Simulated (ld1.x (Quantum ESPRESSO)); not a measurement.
**Pseudopotential generation for thallium: TM, LDA (PW92)**

Do these settings give a usable potential? It is generated, then checked for transferability, scattering, ghosts and hardness.

Method: ld1.x (Quantum ESPRESSO) 7.5, LDA (PW92), scalar-relativistic.

### 1 The design

The settings as typed:

```
element                 : thallium (Tl, Z = 81)
type                    : norm-conserving Troullier–Martins (Kleinman–Bylander form)
frozen core             : [Xe] 4f14 5d10
valence charge          : 3
reference configuration : 6s1.75 6p1.25
partial waves           : 6p (bound): rc 2.65 bohr; 6d channel at 0.1 Ry: rc 2.30 bohr; 6s (bound): rc 2.20 bohr
local potential         : the s channel
core correction         : a·sin(br)/r model core, default radius (core density twice the valence density)
```

### 2 Generation

File Tl.in:

```
 &input
   title='Tl', zed=81., rel=1, dft='PW', iswitch=3,
   config='[Xe] 4f14 5d10 6s1.75 6p1.25 6d-2',
   nld=3, rlderiv=2.90, eminld=-3.0, emaxld=5.0, deld=0.02
 /
 &inputp
   pseudotype=2, tm=.true., lloc=0,
   nlcc=.true.,
   file_pseudopw='Tl.UPF', file_wfcaegen='ae.wfc', file_wfcncgen='nc.wfc', file_beta='beta', file_chi='chi'
 /
3
6P  2  1   1.25   0.00  2.65  2.65  0.0
6D  3  2  -2.00   0.10  2.30  2.30  0.0
6S  1  0   1.75   0.00  2.20  2.20  0.0
 &test
   configts(1)='6s1.75 6p1.25'
 /
```

Launch:

```sh
$ ld1.x < Tl.in > Tl.out
```

The output, Tl.out (without the banner and most projector matrices):

```text
     Program LD1 v.7.5
     --------------------------- All-electron run ----------------------------

     Tl
     scalar relativistic calculation

     atomic number is 81.00
     dft =PW   lsd =0 sic =0 latt =0  beta=0.20 tr2=1.0E-14
     Exchange-correlation= PW
                           (   1   4   0   0   0   0   0)
     mesh =1281 r(mesh) = 100.03807 a.u. xmin = -7.00 dx = 0.01250
     1 Ry =  13.60569312 eV, c = 137.03599908

     n l     nl                  e(Ry)          e(Ha)          e(eV)
     1 0     1S 1( 2.00)     -6289.3844     -3144.6922    -85571.4345
     2 0     2S 1( 2.00)     -1119.9353      -559.9677    -15237.4962
     2 1     2P 1( 6.00)      -963.4728      -481.7364    -13108.7158
     3 0     3S 1( 2.00)      -267.3208      -133.6604     -3637.0851
     3 1     3P 1( 6.00)      -222.3035      -111.1518     -3024.5932
     4 0     4S 1( 2.00)       -59.6380       -29.8190      -811.4164
     4 1     4P 1( 6.00)       -44.8802       -22.4401      -610.6268
     3 2     3D 1(10.00)      -175.6285       -87.8143     -2389.5475
     5 0     5S 1( 2.00)        -9.6877        -4.8438      -131.8076
     5 1     5P 1( 6.00)        -5.6423        -2.8211       -76.7670
     4 2     4D 1(10.00)       -27.5916       -13.7958      -375.4022
     4 3     4F 1(14.00)        -8.4458        -4.2229      -114.9109
     5 2     5D 1(10.00)        -1.1835        -0.5918       -16.1025
     6 0     6S 1( 1.75)        -0.7471        -0.3735       -10.1643
     6 1     6P 1( 1.25)        -0.2051        -0.1026        -2.7909

     final scf error:  2.4E-15 reached in  26 iterations

     Etot =  -40469.805735 Ry,  -20234.902867 Ha, -550619.757575 eV

     Ekin =   45586.708299 Ry,   22793.354150 Ha,  620238.763607 eV
     Encl = -100958.770313 Ry,  -50479.385157 Ha,-1373614.046956 eV
     Eh   =   15636.963133 Ry,    7818.481567 Ha,  212751.721763 eV
     Exc  =    -734.706854 Ry,    -367.353427 Ha,   -9996.195989 eV

     normalization and overlap integrals

     s(1S/1S) =  1.000000  <r> =   0.0163  <r2> =    0.0004  r(max) =   0.0100
     s(2S/2S) =  1.000000  <r> =   0.0688  <r2> =    0.0056  r(max) =   0.0582
     s(2P/2P) =  1.000000  <r> =   0.0624  <r2> =    0.0048  r(max) =   0.0482
     s(3S/3S) =  1.000000  <r> =   0.1777  <r2> =    0.0361  r(max) =   0.1642
     s(3P/3P) =  1.000000  <r> =   0.1794  <r2> =    0.0373  r(max) =   0.1642
     s(4S/4S) =  1.000000  <r> =   0.3919  <r2> =    0.1733  r(max) =   0.3699
     s(4P/4P) =  1.000000  <r> =   0.4179  <r2> =    0.1985  r(max) =   0.3889
     s(3D/3D) =  1.000000  <r> =   0.1625  <r2> =    0.0309  r(max) =   0.1327
     s(5S/5S) =  1.000000  <r> =   0.8759  <r2> =    0.8603  r(max) =   0.8030
     s(5P/5P) =  1.000000  <r> =   1.0066  <r2> =    1.1450  r(max) =   0.8986
     s(4D/4D) =  1.000000  <r> =   0.4400  <r2> =    0.2236  r(max) =   0.3938
     s(4F/4F) =  1.000000  <r> =   0.4677  <r2> =    0.2630  r(max) =   0.3563
     s(5D/5D) =  1.000000  <r> =   1.3896  <r2> =    2.2732  r(max) =   1.1113
     s(6S/6S) =  1.000000  <r> =   2.4579  <r2> =    6.8945  r(max) =   2.0504
     s(6P/6P) =  1.000000  <r> =   3.7102  <r2> =   16.2007  r(max) =   2.8736

     ------------------------ End of All-electron run ------------------------

     --------------------- Generating NC pseudopotential ---------------------

      Generating local pot.: lloc=0, matching radius rcloc =   2.2000

      Computing core charge for nlcc:

       r > 2.10 : true rho core
       r < 2.10 : rho core = a sin(br)/r    a=   2.55  b=   1.27

      Integrated core pseudo-charge :   5.59

      Wfc   6P  rcut= 2.666  Using Troullier-Martins method

      Wfc   6D  rcut= 2.295  Using Troullier-Martins method

     ------------------- End of pseudopotential generation -------------------

     [... the all-electron block is printed once more ...]


     Computing logarithmic derivative in   2.89163
     Computing logarithmic derivative in   2.89163
     Computing the partial wave expansion
       no projector for channel:   0
     R is outside the sphere for l=    1 j= 0.00
     R is outside the sphere for l=    2 j= 0.00

     ---------------------- Testing the pseudopotential ----------------------

     Tl
     scalar relativistic calculation

     atomic number is 81.00   valence charge is  3.00
     dft =PW   lsd =0 sic =0 latt =0  beta=0.20 tr2=1.0E-14
     mesh =1281 r(mesh) = 100.03807 xmin = -7.00 dx = 0.01250

     n l     nl             e AE (Ry)        e PS (Ry)    De AE-PS (Ry)
     1 0     6S   1( 1.75)       -0.74706       -0.74706        0.00000
     2 1     6P   1( 1.25)       -0.20513       -0.20513       -0.00000

     eps = 6.4E-15  iter = 11

     Etot =  -40469.805735 Ry,  -20234.902867 Ha, -550619.757575 eV
     Etotps =    -8.496834 Ry,      -4.248417 Ha,    -115.605320 eV

     Ekin =       1.384234 Ry,       0.692117 Ha,      18.833467 eV
     Encl =      -6.594999 Ry,      -3.297500 Ha,     -89.729539 eV
     Ehrt =       2.756362 Ry,       1.378181 Ha,      37.502210 eV
     Ecxc =      -6.152634 Ry,      -3.076317 Ha,     -83.710855 eV
     (Ecc =      -4.342115 Ry,      -2.171057 Ha,     -59.077482 eV)
     Epseu=       0.110204 Ry,       0.055102 Ha,       1.499397 eV

     ---------------------- End of pseudopotential test ----------------------
```

Wall time 2.4 s (1 thread of Intel Xeon 6975P-C, shared host). (Generation and the later configuration tests together.)

Partial waves on a coarse radial grid (AE all-electron, PS pseudo):

```tsv
r (bohr)	6p AE	6p PS
0.132	-0.1006	0.0017
0.265	0.1092	0.0069
0.398	0.1051	0.0158
0.530	-0.0621	0.0285
0.663	-0.1935	0.0455
0.795	-0.2340	0.0670
0.928	-0.2004	0.0937
1.060	-0.1230	0.1255
1.193	-0.0255	0.1629
1.325	0.0746	0.2050
1.458	0.1699	0.2517
1.590	0.2543	0.3005
1.723	0.3275	0.3502
1.855	0.3882	0.3976
1.988	0.4380	0.4410
2.120	0.4772	0.4778
2.252	0.5074	0.5074
2.385	0.5300	0.5299
2.518	0.5455	0.5455
2.650	0.5552	0.5552
2.782	0.5600	0.5600
2.915	0.5607	0.5607
3.048	0.5578	0.5578
3.180	0.5521	0.5521
3.312	0.5440	0.5440
3.445	0.5339	0.5339
```

### 3 Configuration tests

File Tl.test.in:

```
 &input
   title='Tl', zed=81., rel=1, dft='PW', iswitch=2,
   config='[Xe] 4f14 5d10 6s1.75 6p1.25 6d-2'
 /
 &test
   file_pseudo='Tl.UPF', nconf=10,
   configts(1)='6s1.75 6p1.25',
   configts(2)='6s2 6p1',
   configts(3)='6s2 6p0',
   configts(4)='6s1 6p0',
   configts(5)='6s1 6p2',
   configts(6)='6s2 6p1.3',
   configts(7)='6s0 6p3',
   configts(8)='6s1 6p1',
   configts(9)='6s1.75 6p1.25', lsdts(9)=1,
   configts(10)='6s2 6p1', lsdts(10)=1
 /
```

Launch:

```sh
$ ld1.x < Tl.test.in > Tl.test.out
```

Tl.test.out, the pseudopotential blocks:

```text
     ---------------------- Testing the pseudopotential ----------------------

     Tl
     scalar relativistic calculation

     atomic number is 81.00   valence charge is  3.00
     dft =PW   lsd =0 sic =0 latt =0  beta=0.20 tr2=1.0E-14
     mesh =1281 r(mesh) = 100.03807 xmin = -7.00 dx = 0.01250

     n l     nl             e AE (Ry)        e PS (Ry)    De AE-PS (Ry)
     1 0     6S   1( 1.75)       -0.74706       -0.74706        0.00000
     2 1     6P   1( 1.25)       -0.20513       -0.20513       -0.00000

     eps = 6.6E-15  iter = 11

     Etot =  -40469.805735 Ry,  -20234.902867 Ha, -550619.757574 eV
     Etotps =    -8.496834 Ry,      -4.248417 Ha,    -115.605320 eV

     Ekin =       1.384234 Ry,       0.692117 Ha,      18.833467 eV
     Encl =      -6.594999 Ry,      -3.297500 Ha,     -89.729539 eV
     Ehrt =       2.756362 Ry,       1.378181 Ha,      37.502210 eV
     Ecxc =      -6.152634 Ry,      -3.076317 Ha,     -83.710855 eV
     (Ecc =      -4.342115 Ry,      -2.171057 Ha,     -59.077482 eV)
     Epseu=       0.110204 Ry,       0.055102 Ha,       1.499397 eV

     ---------------------- End of pseudopotential test ----------------------

     ---------------------- Testing the pseudopotential ----------------------

     Tl
     [...]
     n l     nl             e AE (Ry)        e PS (Ry)    De AE-PS (Ry)
     1 0     6S   1( 2.00)       -0.72246       -0.72036       -0.00210
     2 1     6P   1( 1.00)       -0.18932       -0.18875       -0.00057

     eps = 1.0E-15  iter = 11

     Etot =  -40469.940093 Ry,  -20234.970046 Ha, -550621.585611 eV
     Etotps =    -8.631035 Ry,      -4.315517 Ha,    -117.431209 eV
     dEtot_ae =      -0.134358 Ry
     dEtot_ps =      -0.134200 Ry,   Delta E=      -0.000158 Ry

     [...]
     ---------------------- End of pseudopotential test ----------------------

     ---------------------- Testing the pseudopotential ----------------------

     Tl
     [...]
     n l     nl             e AE (Ry)        e PS (Ry)    De AE-PS (Ry)
     1 0     6S   1( 2.00)       -1.22645       -1.23278        0.00632  !
     2 1     6P   1( 0.00)       -0.62020       -0.62441        0.00421

     eps = 1.6E-17  iter =  7

     Etot =  -40469.542945 Ry,  -20234.771473 Ha, -550616.182140 eV
     Etotps =    -8.232715 Ry,      -4.116357 Ha,    -112.011787 eV
     dEtot_ae =       0.262790 Ry
     dEtot_ps =       0.264120 Ry,   Delta E=      -0.001330 Ry

     [...]
     ---------------------- End of pseudopotential test ----------------------

     ---------------------- Testing the pseudopotential ----------------------

     Tl
     [...]
     n l     nl             e AE (Ry)        e PS (Ry)    De AE-PS (Ry)
     1 0     6S   1( 1.00)       -1.89772       -1.93646        0.03875  !
     2 1     6P   1( 0.00)       -1.19909       -1.22646        0.02737  !

     eps = 3.6E-15  iter =  5

     Etot =  -40467.985156 Ry,  -20233.992578 Ha, -550594.987345 eV
     Etotps =    -6.653044 Ry,      -3.326522 Ha,     -90.519273 eV
     dEtot_ae =       1.820578 Ry
     dEtot_ps =       1.843790 Ry,   Delta E=      -0.023212 Ry

     [...]
     ---------------------- End of pseudopotential test ----------------------

     ---------------------- Testing the pseudopotential ----------------------

     Tl
     [...]
     n l     nl             e AE (Ry)        e PS (Ry)    De AE-PS (Ry)
     1 0     6S   1( 1.00)       -0.81474       -0.82074        0.00600  !
     2 1     6P   1( 2.00)       -0.24803       -0.24972        0.00168

     eps = 8.4E-15  iter = 23

     Etot =  -40469.389941 Ry,  -20234.694970 Ha, -550614.100407 eV
     Etotps =    -8.079303 Ry,      -4.039651 Ha,    -109.924516 eV
     dEtot_ae =       0.415794 Ry
     dEtot_ps =       0.417531 Ry,   Delta E=      -0.001737 Ry

     [...]
     ---------------------- End of pseudopotential test ----------------------

     ---------------------- Testing the pseudopotential ----------------------

     Tl
     [...]
     n l     nl             e AE (Ry)        e PS (Ry)    De AE-PS (Ry)
     1 0     6S   1( 2.00)       -0.59747       -0.59491       -0.00256
     2 1     6P   1( 1.30)       -0.08274       -0.08223       -0.00051

     eps = 5.9E-15  iter = 21

     Etot =  -40469.980508 Ry,  -20234.990254 Ha, -550622.135480 eV
     Etotps =    -8.671300 Ry,      -4.335650 Ha,    -117.979053 eV
     dEtot_ae =      -0.174773 Ry
     dEtot_ps =      -0.174466 Ry,   Delta E=      -0.000307 Ry

     [...]
     ---------------------- End of pseudopotential test ----------------------

     ---------------------- Testing the pseudopotential ----------------------

     Tl
     [...]
     n l     nl             e AE (Ry)        e PS (Ry)    De AE-PS (Ry)
     1 0     6S   1( 0.00)       -0.89481       -0.90825        0.01344  !
     2 1     6P   1( 3.00)       -0.29829       -0.30220        0.00391

     eps = 7.1E-17  iter =  7

     Etot =  -40468.808156 Ry,  -20234.404078 Ha, -550606.184821 eV
     Etotps =    -7.490451 Ry,      -3.745226 Ha,    -101.912784 eV
     dEtot_ae =       0.997579 Ry
     dEtot_ps =       1.006383 Ry,   Delta E=      -0.008804 Ry

     [...]
     ---------------------- End of pseudopotential test ----------------------

     ---------------------- Testing the pseudopotential ----------------------

     Tl
     [...]
     n l     nl             e AE (Ry)        e PS (Ry)    De AE-PS (Ry)
     1 0     6S   1( 1.00)       -1.31909       -1.33529        0.01619  !
     2 1     6P   1( 1.00)       -0.69221       -0.70074        0.00853  !

     eps = 1.1E-15  iter =  7

     Etot =  -40468.927030 Ry,  -20234.463515 Ha, -550607.802190 eV
     Etotps =    -7.611731 Ry,      -3.805866 Ha,    -103.562879 eV
     dEtot_ae =       0.878705 Ry
     dEtot_ps =       0.885103 Ry,   Delta E=      -0.006399 Ry

     [...]
     ---------------------- End of pseudopotential test ----------------------

     ---------------------- Testing the pseudopotential ----------------------

     Tl
     [...]
     n l     nl             e AE (Ry)        e PS (Ry)    De AE-PS (Ry)
     1 0     6S   1( 1.00)       -0.76426       -0.76482        0.00056
     2 1     6P   1( 1.25)       -0.22462       -0.22452       -0.00010
     1 0     6S   2( 0.75)       -0.71583       -0.71546       -0.00037
     2 1     6P   2( 0.00)       -0.17144       -0.17173        0.00029

     eps = 5.5E-15  iter = 11

     Etot =  -40469.825138 Ry,  -20234.912569 Ha, -550620.021564 eV
     Etotps =    -8.516190 Ry,      -4.258095 Ha,    -115.868664 eV
     dEtot_ae =      -0.019403 Ry
     dEtot_ps =      -0.019355 Ry,   Delta E=      -0.000047 Ry

     [...]
     ---------------------- End of pseudopotential test ----------------------

     ---------------------- Testing the pseudopotential ----------------------

     Tl
     [...]
     n l     nl             e AE (Ry)        e PS (Ry)    De AE-PS (Ry)
     1 0     6S   1( 1.00)       -0.73366       -0.73177       -0.00189
     2 1     6P   1( 1.00)       -0.20374       -0.20307       -0.00067
     1 0     6S   2( 1.00)       -0.70443       -0.70227       -0.00216
     2 1     6P   2( 0.00)       -0.16723       -0.16689       -0.00034

     eps = 4.8E-15  iter = 14

     Etot =  -40469.949121 Ry,  -20234.974560 Ha, -550621.708442 eV
     Etotps =    -8.639983 Ry,      -4.319992 Ha,    -117.552959 eV
     dEtot_ae =      -0.143386 Ry
     dEtot_ps =      -0.143149 Ry,   Delta E=      -0.000237 Ry

     [...]
     ---------------------- End of pseudopotential test ----------------------
```

Excitation and ionisation energies from 6s1.75 6p1.25, with the error of the potential. Spin-polarised rows fill open shells by Hund's rule and count from the unpolarised reference.

| valence configuration | charge | ΔE all-electron (eV) | error AE − PS (meV) |
| --- | --- | --- | --- |
| 6s2 6p1 | 0 | -1.828 | -2.1 |
| 6s2 6p0 | +1 | 3.575 | -18 |
| 6s1 6p0 | +2 | 24.770 | -316 |
| 6s1 6p2 | 0 | 5.657 | -24 |
| 6s2 6p1.3 | -0.3 | -2.378 | -4.2 |
| 6s0 6p3 | 0 | 13.573 | -120 |
| 6s1 6p1 | +1 | 11.955 | -87 |
| 6s1.75 6p1.25 (spin-polarised) | 0 | -0.264 | -0.6 |
| 6s2 6p1 (spin-polarised) | 0 | -1.951 | -3.2 |

### 4 Logarithmic derivatives

Taken from the files of the generation run. The phase is arctan(r·u′/u) with u = r·R, unwrapped, with energies in Ry. A pole is an energy at which the radial function vanishes at the test radius. The pseudo phase is shifted by a multiple of π to meet the all-electron one at the reference energy. Levels narrower than the energy grid can be missing from the poles. The last column is the largest difference on the grid between −1 and +1 Ry.

```tsv
channel	radius (bohr)	reference (Ry)	poles AE	poles PS	window around the reference with phases within 0.05 rad (Ry)	largest difference near zero (rad)
s	2.89	-0.75	0.18	0.17	below 2.0	0.006
p	2.89	-0.21	1.61	1.53	below 2.8	0.007
d	2.89	0.10	-1.08, 4.00	-1.43, 2.97	-0.9 to 0.8	0.056
```

Phases (rad) along the scan:

```tsv
E (Ry)	d AE	d PS	p AE	p PS
-3.00	1.365	1.357	1.347	1.345
-2.52	1.341	1.324	1.320	1.318
-2.04	1.301	1.237	1.281	1.279
-1.56	1.183	-1.272	1.219	1.217
-1.08	-1.566	-1.732	1.101	1.099
-0.60	-1.795	-1.812	0.797	0.795
-0.12	-1.889	-1.891	-0.263	-0.264
0.36	-2.016	-2.019	-1.159	-1.163
0.84	-2.284	-2.340	-1.414	-1.421
1.32	-3.064	-3.450	-1.526	-1.536
1.80	-4.049	-4.316	-1.595	-1.610
2.28	-4.407	-4.564	-1.649	-1.674
2.76	-4.553	-4.678	-1.703	-1.747
3.24	-4.633	-4.753	-1.767	-1.859
3.72	-4.687	-4.821	-1.864	-2.122
4.20	-4.729	-4.902	-2.060	-3.159
4.68	-4.767	-5.031	-2.651	-4.203
```

### 5 Plane-wave convergence, by spherical Bessel functions

A separate test, outside the generator: the pseudo-atom's Hamiltonian at the reference potential is diagonalised in spherical Bessel functions j_l(qr) that vanish at 20 bohr, with q² up to the cutoff.

All-electron valence levels (Ry): 6p -0.2051, 6s -0.7471. The lowest levels of each channel (Ry) by cutoff; the last column sums, over occupied levels, occupation times the distance from the level at 400 Ry. A positive value at high cutoff is not a bound level.

```tsv
cutoff (Ry)	p #1	d #1	s #1	f #1	Σ f·Δε (mRy)
8	-0.2026	0.0359	-0.7327	0.1009	28.3
10	-0.2044	0.0358	-0.7378	0.1009	17.2
15	-0.2048	0.0353	-0.7389	0.1009	14.6
18	-0.2049	0.0349	-0.7425	0.1009	8.3
21	-0.2050	0.0347	-0.7448	0.1009	4.1
25	-0.2051	0.0345	-0.7461	0.1009	1.6
30	-0.2051	0.0343	-0.7467	0.1009	0.6
35	-0.2051	0.0340	-0.7467	0.1009	0.6
40	-0.2051	0.0336	-0.7469	0.1009	0.3
400	-0.2051	-1.5550	-0.7471	0.1009	0.0
```

The sum stays within 10 mRy from 18 Ry and within 1 mRy from 30 Ry. The sum leaves out empty levels, which can need more. Ghost test: ghost state, bound below the all-electron valence or empty levels of the same l: d at -21.2 eV.

### 6 Results

| quantity | value |
| --- | --- |
| cutoffs for 10 and 1 mRy, occupied levels | 18 Ry and 30 Ry |
| bound ghosts | d at -21.16 eV |
| largest test error (AE − PS), unpolarised tests | -316 meV, for 6s1 6p0 |
| largest phase difference near zero energy, channels read | 0.056 rad |

What this shows: It has a bound ghost (d), a state that the atom doesn't have, and that rules the file out. The worst unpolarised test, 6s1 6p0, is off by 316 meV on 24.8 eV; by total energies transferability rates as poor. It counts as soft on the atom at that tolerance, with 18 Ry needed at the looser tolerance. The slowest occupied level is 6s: taken alone it needs 25 Ry to come within 1 mRy, against 10 Ry for 6p. 
